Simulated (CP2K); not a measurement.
**CH2InNO (SMILES C1=[N][InH][O]1) at PM6**

Aim: the energy difference between two shapes of CH2InNO at PM6, from 2 runs. 

The calculation is run with CP2K 2026.2.

1 further run of the same task is left out (set aside as unsound or not needed).

**1. Starting point**

CH2InNO has 6 atoms, charge 0, and is taken as a singlet. As SMILES, `C1=[N][InH][O]1`. The shape comes from GFN2-xTB, which is rough for such elements, and wasn't checked as a minimum.

Bond lengths: C1–N2 1.275 Å, N2–In3 2.138 Å, C1–O4 1.274 Å, In3–O4 2.259 Å, C1–H5 1.096 Å, In3–H6 1.806 Å. Angles: C1–N2–In3 88.1°, N2–C1–O4 126.6°, N2–In3–O4 62.3°, C1–O4–In3 82.9°, N2–C1–H5 116.3°, O4–C1–H5 117.1°, N2–In3–H6 176.7°, O4–In3–H6 121.0°.

**2. Energy and gradient at PM6**

mol.inp

```
&FORCE_EVAL
 METHOD Quickstep
 &DFT
  # Quickstep
  &QS
   METHOD PM6
   EPS_DEFAULT 1.0E-10
   &SE
    &COULOMB
     CUTOFF [angstrom] 50
     RC_RANGE [angstrom] 0
    &END COULOMB
    &EXCHANGE
     CUTOFF [angstrom] 50
     RC_RANGE [angstrom] 0
    &END EXCHANGE
   &END SE
  &END QS
  # cluster boundary conditions
  &POISSON
   PERIODIC NONE
   POISSON_SOLVER ANALYTIC
  &END POISSON
  # self-consistent field
  &SCF
   SCF_GUESS ATOMIC
   EPS_SCF 1.0E-07
   MAX_SCF 50
   &OT
    MINIMIZER DIIS
    PRECONDITIONER FULL_ALL
   &END OT
   &OUTER_SCF
    EPS_SCF 1.0E-07
    MAX_SCF 8
   &END OUTER_SCF
  &END SCF
  # extra output
  &PRINT
   &MOMENTS
    PERIODIC F
    REFERENCE COM
    MAX_MOMENT 1
   &END MOMENTS
   &MO_CUBES
    NLUMO 3
    NHOMO -1
    WRITE_CUBE F
   &END MO_CUBES
   &HIRSHFELD OFF
   &END HIRSHFELD
  &END PRINT
 &END DFT
 &SUBSYS
  # vacuum box
  &CELL
   ABC 8.8 10.1 12.9
   PERIODIC NONE
  &END CELL
  &COORD
   C      4.629360     4.814730     4.973075
   N      4.475930     6.080100     5.003865
   In     4.209970     5.926580     7.119395
   O      4.586790     4.019900     5.967395
   H      4.816010     4.371890     3.988595
   H      3.983990     5.900990     8.911405
  &END COORD
 &END SUBSYS
 # extra output
 &PRINT
  &FORCES ON
  &END FORCES
 &END PRINT
&END FORCE_EVAL

&GLOBAL
 PROJECT mol
 RUN_TYPE ENERGY_FORCE
 PRINT_LEVEL MEDIUM
&END GLOBAL
```

Launch:

```console
$ OMP_NUM_THREADS=1 cp2k.psmp -i mol.inp -o mol.out
```

The program printed:

```text
CP2K| version string:                                       CP2K version 2026.2
[...]
 GLOBAL| Method name                                                        CP2K
[...]
 GLOBAL| Run type                                                   ENERGY_FORCE
[...]
                             - Atoms:                                          6
[...]
                             - Spherical basis functions:                     18
[...]
 Number of electrons:                                                         20
[...]
     1 OT DIIS     0.15E+00    0.0     0.46961531       -21.0209180459 -2.10E+01
[...]
     9 OT DIIS     0.15E+00    0.0     0.00000007       -24.6885624641 -3.10E-12
  *** SCF run converged in     9 steps ***
  Core-core repulsion energy [eV]:                           1012.52388938591503
  Core Hamiltonian energy [eV]:                             -1111.68377889660019
  Two-electron integral energy [eV]:                        -1145.30012113284852
  Electronic energy [eV]:                                   -1684.33383946302456
  Total energy [eV]:                                         -671.80995007710942
  Atomic reference energy [eV]:                               674.30780116367521
  Heat of formation [kcal/mol]:                                57.60181902249258
[...]
 SE_DIPOLE| Moment [Debye]          0.88085531      -1.50567446      -5.30063159
 SE_DIPOLE| Derivative [a.u.]       0.00000000       0.00000000       0.00000000
 *** WARNING in qs_scf_post_se.F:140 :: Printing of MO cube files not ***
 *** implemented for Semi-Empirical method.                           ***
 ENERGY| Total FORCE_EVAL ( QS ) energy [hartree]            -24.688562464097089
 FORCES| Atomic forces [hartree/bohr]
 FORCES|   Atom     x               y               z               |f|
 FORCES|      1  1.71326726E-02 -3.97929317E-02 -9.20470893E-02   1.01733340E-01
 FORCES|      2 -8.90193600E-03  6.04116314E-02  1.30028420E-02   6.24330327E-02
 FORCES|      3 -1.17928750E-03 -4.78673361E-03  1.29685017E-02   1.38739170E-02
 FORCES|      4 -6.13849331E-03 -1.06626984E-02  5.44519681E-02   5.58246457E-02
 FORCES|      5  2.31906239E-03 -1.05318188E-02 -8.01328238E-03   1.34353992E-02
 FORCES|      6 -3.23201822E-03  5.36255116E-03  1.96370599E-02   2.06110897E-02
 FORCES| Sum     1.11022302E-16 -2.01227923E-16  2.22044605E-16
 FORCES| Total atomic force                                       3.19566011E-16
[...]
```

Run time: 1.7 s. Hardware: 1 thread of AMD EPYC 7R43 (Zen 3), shared host; peak memory 0.18 GiB.

**3. The distorted shape at the same level**

run.inp

```
&GLOBAL
  PROJECT run
  RUN_TYPE ENERGY_FORCE
  PRINT_LEVEL MEDIUM
&END GLOBAL
&FORCE_EVAL
  METHOD Quickstep
  &DFT
    &QS
      METHOD PM6
      EPS_DEFAULT 1.0E-10
      &SE
        &COULOMB
          CUTOFF [angstrom] 50
          RC_RANGE [angstrom] 0
        &END COULOMB
        &EXCHANGE
          CUTOFF [angstrom] 50
          RC_RANGE [angstrom] 0
        &END EXCHANGE
      &END SE
    &END QS
    ! cluster boundary conditions
    &POISSON
      PERIODIC NONE
      POISSON_SOLVER ANALYTIC
    &END POISSON
    ! SCF settings
    &SCF
      SCF_GUESS ATOMIC
      EPS_SCF 1.0E-07
      MAX_SCF 50
      &OT
        MINIMIZER DIIS
        PRECONDITIONER FULL_ALL
      &END OT
      &OUTER_SCF
        EPS_SCF 1.0E-07
        MAX_SCF 8
      &END OUTER_SCF
    &END SCF
    ! extra output
    &PRINT
      &MOMENTS
        PERIODIC F
        REFERENCE COM
        MAX_MOMENT 1
      &END MOMENTS
      &MO_CUBES
        NLUMO 3
        NHOMO -1
        WRITE_CUBE F
      &END MO_CUBES
      &HIRSHFELD OFF
      &END HIRSHFELD
    &END PRINT
  &END DFT
  &SUBSYS
    ! vacuum box
    &CELL
      ABC 8.9 10 13
      PERIODIC NONE
    &END CELL
    &COORD
      C      4.633387     4.766603     5.053227
      N      4.490442     6.011717     5.106788
      In     4.310615     5.831665     7.177328
      O      4.645378     3.988283     6.034328
      H      4.881422     4.246475     4.023889
      H      4.018578     5.898995     8.976111
    &END COORD
  &END SUBSYS
  &PRINT
    &FORCES ON
    &END FORCES
  &END PRINT
&END FORCE_EVAL
```

Launch:

```console
$ OMP_NUM_THREADS=1 cp2k.psmp run.inp > run.out
```

The program printed:

```text
CP2K| version string:                                       CP2K version 2026.2
[...]
 GLOBAL| Method name                                                        CP2K
[...]
 GLOBAL| Run type                                                   ENERGY_FORCE
[...]
                             - Atoms:                                          6
[...]
                             - Spherical basis functions:                     18
[...]
 Number of electrons:                                                         20
[...]
     1 OT DIIS     0.15E+00    0.0     0.46290414       -20.9864151569 -2.10E+01
[...]
     9 OT DIIS     0.15E+00    0.0     0.00000004       -24.6785741533 -6.36E-13
  *** SCF run converged in     9 steps ***
  Core-core repulsion energy [eV]:                           1021.56159645390505
  Core Hamiltonian energy [eV]:                             -1113.05870221277860
  Two-electron integral energy [eV]:                        -1160.08209711953214
  Electronic energy [eV]:                                   -1693.09975077254489
  Total energy [eV]:                                         -671.53815431863973
  Atomic reference energy [eV]:                               674.30780116367521
  Heat of formation [kcal/mol]:                                63.86957860778614
[...]
 SE_DIPOLE| Moment [Debye]          0.58439514      -1.17367135      -5.12649141
 SE_DIPOLE| Derivative [a.u.]       0.00000000       0.00000000       0.00000000
 *** WARNING in qs_scf_post_se.F:140 :: Printing of MO cube files not ***
 *** implemented for Semi-Empirical method.                           ***
 ENERGY| Total FORCE_EVAL ( QS ) energy [hartree]            -24.678574153325975
 FORCES| Atomic forces [hartree/bohr]
 FORCES|   Atom     x               y               z               |f|
 FORCES|      1  3.25520783E-02 -6.72847328E-02 -1.51843841E-01   1.69243686E-01
 FORCES|      2 -1.02849211E-02  9.30538093E-02 -1.71532665E-02   9.51789135E-02
 FORCES|      3 -9.36860230E-03  8.41505038E-03  6.05330442E-02   6.18290646E-02
 FORCES|      4 -2.29689074E-03 -4.97160356E-02  7.65528271E-02   9.13087906E-02
 FORCES|      5 -9.51223418E-03  1.02922840E-02  2.15579258E-02   2.57129904E-02
 FORCES|      6 -1.08942992E-03  5.23962472E-03  1.03533102E-02   1.16546796E-02
 FORCES| Sum     9.71445147E-17 -4.16333634E-16 -2.77555756E-16
 FORCES| Total atomic force                                       5.09713596E-16
[...]
```

Wall time 1.7 s (1 thread of AMD EPYC 7R43 (Zen 3), shared host); peak memory 0.18 GiB.

**4. Outcome**

At PM6:

| quantity | value |
| --- | --- |
| first shape: total energy | -24.68856 Eh |
| first shape: dipole moment | 5.58 D |
| first shape: heat of formation at this unrelaxed shape | 57.6 kcal/mol |
| first shape: largest force on an atom | 5.231 eV/Å |
| distorted shape: total energy | -24.67857 Eh |
| distorted shape: dipole moment | 5.29 D |
| distorted shape: heat of formation at this unrelaxed shape | 63.9 kcal/mol |
| distorted shape: largest force on an atom | 8.703 eV/Å |
| energy change with the atoms displaced | 0.272 eV |

What this shows: With the atoms displaced the energy rises by 0.27 eV (6.3 kcal/mol). The first shape isn't relaxed at this level, so the change isn't measured from a minimum. The largest force (first shape) is 5.23 eV/Å: the shape isn't a stationary point for this species at this level.
